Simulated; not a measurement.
# GdBr3: from a guess to a relaxed structure, part 4 of 4

Where does this trial cell of GdBr3 go when cell and atoms are let free, and does the end survive a random kick?

DFT PBE, scalar-relativistic, plane waves, PAW. The steps go on from the part before.

## Step 5: Reference for the kick test

The input, input.yaml:

```yaml
crystal:
  lattice:
    - [-5.3648526152, 0.0, 0.0]
    - [0.0, 0.0, -5.6438072115]
    - [0.0, -9.2921973047, 0.0]
  atoms:
    - { symbol: Gd, position: [1.0, 0.0, 1.0], spin: 7.57 }
    - { symbol: Gd, position: [0.5, 0.0, 0.5], spin: 7.57 }
    - { symbol: Br, position: [0.0, 0.0, 0.6666666667] }
    - { symbol: Br, position: [0.5, 0.0, 0.1666666667] }
    - { symbol: Br, position: [0.5, 0.0, 0.8333333333] }
    - { symbol: Br, position: [1.0, 0.0, 0.3333333333] }
    - { symbol: Br, position: [0.5, 0.5, 0.5] }
    - { symbol: Br, position: [0.0, 0.5, 0.0] }
basis:
  ecutwfc: 420
kpoints:
  mp_grid: { grid: [4, 4, 2] }
hamiltonian:
  xc: pbe
scf:
  occupations: { method: gaussian, width: 0.1 }
  lower_state_search: "off"
output:
  forces: true
  stress: true
  eigenvalues: true
  populations: true
magnetization:
  spin_polarized: true
```

The run is started by

```console
$ dft run input.yaml --threads 1 --pin off --max-ram 2560MiB --backend cpu --events-out ev --progress --plain --runs-dir out
```

The program printed:

```text
Warning: RAYON_NUM_THREADS=1 ignored (pool sized by the plan → 1); use --threads N
Gd: projections on atomic orbitals take those of the free atom [Kr 4d10] 4f7 5s2 5p6 5d1 6s2, of charge +0.00 (hamiltonian.pseudopotentials.projection_atoms); the dataset's partial waves leave at most 2.5e-4 of an orbital's norm unspanned inside its sphere
Engine: dft, aarch64-unknown-linux-gnu
Pseudopotentials: kind: paw
Pseudopotential: Gd, paw, valence charge 18, recommended cutoff 420 eV (normal), Gd.paw
Pseudopotential: Br, paw, valence charge 7, recommended cutoff 420 eV (normal), Br.paw
Functional definition: PBE
  parameter kappa = 0.804
  parameter beta = 0.06672455060314922
  exchange = pbe_x(kappa = kappa, mu = beta*pi^2/3)
  correlation = pbe_c(beta = beta)
Crystal: 8 atoms, lattice volume = 281.351 Å³
Basis set: ecut = 420 eV, 5501 PW (Γ), exchange–correlation on 72×80×128 points (8 copies of the dense FFT grid, shifted against one another)
Bands: 56, of which v1, the nominal top of the filled ones, is band 39 counted from 1 (38 counted from 0)
Symmetry: 16 space group operations
Space group: P6/mmm (ITA 191), of the structure as read, at distance tolerance 6.6e-5 Å
Magnetic group: BNS 191.233 (UNI 1463), of the structure as read, at distance tolerance 6.6e-5 Å
k-points: 18 of 32
Non-local potential: Gd, projectors of the file, l = 0: 3, l = 1: 2, l = 2: 2, l = 3: 3
Non-local potential: Br, projectors of the file, l = 0: 2, l = 1: 2, l = 2: 2
PAW form: soft (Blöchl's): semilocal exchange-correlation on the pseudo side does not see the compensation charge
PAW one-centre angular grid: Gd, 590 points (default); XC on 64 Gauss nodes
PAW one-centre angular grid: Br, 110 points (default); XC on 64 Gauss nodes
Initial density: superposition of atomic densities (chi_scale 0.1, normalization cell, long waves kept (reshape's long-wave potential 0.01 eV rms))
Starting moments: Σ|m| = 15.14 μB on 2 of 8 sites
Initial wavefunctions: pseudopotential atomic-orbital guess
Functional: x = pbe(κ = 0.804, μ = 0.2195149727645171), c = pbe(β = 0.06672455060314922)
SCF iter   1: F=—  HF=-35423.594227 eV  |F-HF|=—  |Δ(HF+E_count)|=         —  Δρ=4.21e-1 (↑1.32e-1 ↓4.21e-1)  dr2=1.11e3  dr2_m=6.33e1  M=1.723 μB ∫|m|=1.846 μB  β_m=0.02  ethr=3.10e-3  ⟨swp⟩=8.0  Hψ=7776  notcnv=0
Mixer restart at iter 1: flushing history
preconditioner: auto → Kerker (q_TF=auto, 2.203 Å⁻¹)  [metal: Δε(μ)=0.008 eV  Ē_g=7.891 eV  σ=0.100 eV  W_gap=0.04  n_scr=46 (ndim 8)  ℏωp=17.4 eV  f_vac=0.127  D(μ)=12.31/eV (n_scr^D=108)]
spin=Collinear: Kerker preconditioning applied to the charge; magnetization (m = ρ↑ − ρ↓) channel mixes plain (no charge-response kernel on spin).
SCF iter   2: F=—  HF=-35393.846544 eV  |F-HF|=—  |Δ(HF+E_count)|=    2.97e1  Δρ=3.95e-1 (↑1.24e-1 ↓3.95e-1)  dr2=9.86e2  dr2_m=5.65e1  M=1.705 μB ∫|m|=1.779 μB  β_m=0.03  ethr=3.10e-3  ⟨swp⟩=3.0  Hψ=4241  notcnv=0  defer=195
Mixer restart at iter 2: flushing history
SCF iter   3: F=—  HF=-35374.035937 eV  |F-HF|=—  |Δ(HF+E_count)|=    1.98e1  Δρ=1.06e-1 (↑1.06e-1 ↓6.74e-2)  dr2=4.11e1  dr2_m=1.61e1  M=12.439 μB ∫|m|=12.494 μB  β_m=0.20  ethr=3.10e-3  ⟨swp⟩=4.1  Hψ=4535  notcnv=0  defer=235
Mixer restart at iter 3: flushing history
SCF iter   4: F=—  HF=-35375.302562 eV  |F-HF|=—  |Δ(HF+E_count)|=    1.27e0  Δρ=1.30e-1 (↑8.13e-2 ↓1.30e-1)  dr2=3.95e0  dr2_m=2.87e1  M=14.000 μB ∫|m|=14.720 μB  β_m=0.35  ethr=3.10e-3  ⟨swp⟩=3.8  Hψ=4483  notcnv=0  defer=155
Mixer restart at iter 4: flushing history
SCF iter   5: F=—  HF=-35373.314984 eV  |F-HF|=—  |Δ(HF+E_count)|=    1.99e0  Δρ=8.83e-2 (↑5.32e-2 ↓8.83e-2)  dr2=2.21e0  dr2_m=1.28e1  M=14.000 μB ∫|m|=14.396 μB  β_m=0.67  ethr=3.10e-3  ⟨swp⟩=2.5  Hψ=4201  notcnv=0  defer=162
Mixer restart at iter 5: flushing history
[... 3 lines left out ...]
SCF iter   9: F=—  HF=-35375.903386 eV  |F-HF|=—  |Δ(HF+E_count)|=    1.22e0  Δρ=7.26e-3 (↑4.37e-3 ↓7.26e-3)  dr2=6.08e-1  dr2_m=6.08e-3  M=14.000 μB ∫|m|=14.078 μB  β_m=0.30  ethr=4.59e-4  ⟨swp⟩=3.2  Hψ=3819  notcnv=0  defer=163
Mixer restart at iter 9: flushing history
spin-set hold released at iteration 9 (site moments contracting): the magnetisation degrees of freedom join the quasi-Newton model from the next iteration; the mixer history was flushed
SCF iter  10: F=—  HF=-35376.505695 eV  |F-HF|=—  |Δ(HF+E_count)|=   6.02e-1  Δρ=2.72e-3 (↑2.26e-3 ↓2.72e-3)  dr2=1.54e-1  dr2_m=2.51e-4  M=14.000 μB ∫|m|=14.033 μB  β_m=0.64  ethr=4.59e-4  ⟨swp⟩=2.9  Hψ=3900  notcnv=0  defer=172
SCF iter  11: F=—  HF=-35377.290103 eV  |F-HF|=—  |Δ(HF+E_count)|=   7.84e-1  Δρ=5.03e-3 (↑4.36e-3 ↓5.03e-3)  dr2=2.64e-1  dr2_m=2.21e-3  M=14.000 μB ∫|m|=14.079 μB  β_m=0.51  ethr=1.97e-4  ⟨swp⟩=2.8  Hψ=4068  notcnv=0  defer=172
SCF iter  12: F=—  HF=-35377.158822 eV  |F-HF|=—  |Δ(HF+E_count)|=   1.31e-1  Δρ=1.01e-3 (↑6.73e-4 ↓1.01e-3)  dr2=1.06e-2  dr2_m=1.10e-3  M=14.000 μB ∫|m|=14.021 μB  β_m=0.75  ethr=1.97e-4  ⟨swp⟩=3.0  Hψ=4279  notcnv=0  defer=170
SCF iter  13: F=—  HF=-35377.162598 eV  |F-HF|=—  |Δ(HF+E_count)|=   3.78e-3  Δρ=6.03e-4 (↑3.30e-4 ↓6.03e-4)  dr2=6.43e-3  dr2_m=2.22e-4  M=14.000 μB ∫|m|=14.020 μB  β_m=0.88  ethr=1.35e-5  ⟨swp⟩=1.6  Hψ=2857  notcnv=0  defer=170
SCF iter  14: F=—  HF=-35377.164856 eV  |F-HF|=—  |Δ(HF+E_count)|=   2.26e-3  Δρ=2.91e-4 (↑1.92e-4 ↓2.91e-4)  dr2=1.32e-3  dr2_m=9.45e-5  M=14.000 μB ∫|m|=14.020 μB  β_m=0.94  ethr=8.24e-6  ⟨swp⟩=2.5  Hψ=3266  notcnv=0  defer=170
SCF iter  15: F=—  HF=-35377.165241 eV  |F-HF|=—  |Δ(HF+E_count)|=   3.85e-4  Δρ=1.41e-4 (↑8.62e-5 ↓1.41e-4)  dr2=3.59e-4  dr2_m=3.96e-6  M=14.000 μB ∫|m|=14.020 μB  β_m=0.97  ethr=1.70e-6  ⟨swp⟩=2.1  Hψ=3208  notcnv=0  defer=170
SCF iter  16: F=—  HF=-35377.165314 eV  |F-HF|=—  |Δ(HF+E_count)|=   7.33e-5  Δρ=2.92e-5 (↑7.86e-6 ↓2.92e-5)  dr2=4.72e-6  dr2_m=4.47e-7  M=14.000 μB ∫|m|=14.020 μB  β_m=0.98  ethr=4.60e-7  ⟨swp⟩=2.3  Hψ=2942  notcnv=0  defer=170
SCF iter  17: F=—  HF=-35377.165429 eV  |F-HF|=—  |Δ(HF+E_count)|=   1.15e-4  Δρ=1.09e-5 (↑3.78e-6 ↓1.09e-5)  dr2=7.55e-7  dr2_m=6.65e-8  M=14.000 μB ∫|m|=14.020 μB  β_m=0.99  ethr=6.06e-9  ⟨swp⟩=2.0  Hψ=3343  notcnv=0  defer=170
```

It took 2 min on 1 thread of Arm Neoverse N1, shared host.

It was stopped at the time limit.

The cell holds 8 atoms, 2 times the relaxed one.

## Step 6: What came out

What follows sums up all 4 parts. Changes of volume or cell count from the first structure of part 1.

```
                              quantity                                                                       value
symmetry at the end (tolerance 0.02 Å)                                                space group P6/mmm (No. 191)
                     conventional cell  a = 5.365 Å, b = 5.365 Å, c = 5.644 Å, α = 90.00°, β = 90.00°, γ = 120.00°
                                volume                                                               35.17 Å³/atom
              energy over the elements                                                               -1.71 eV/atom
                       gap on the mesh                                                                     0.64 eV
                          total moment                                                                7.00 μB/cell
```

What this shows: The space group P6/mmm (No. 191) is kept, and the volume per atom grows by 69.1 % from the first guess. A negative formation energy is needed for stability but isn't enough; other structures and compounds were not set against it here. No finished test with a distortion of lower symmetry is shown, so the end may be a saddle point. These runs have no spin-orbit coupling; with Gd it would split and shift bands. The open f shell has no Hubbard U here, which places its levels poorly. Other magnetic orders were not searched.
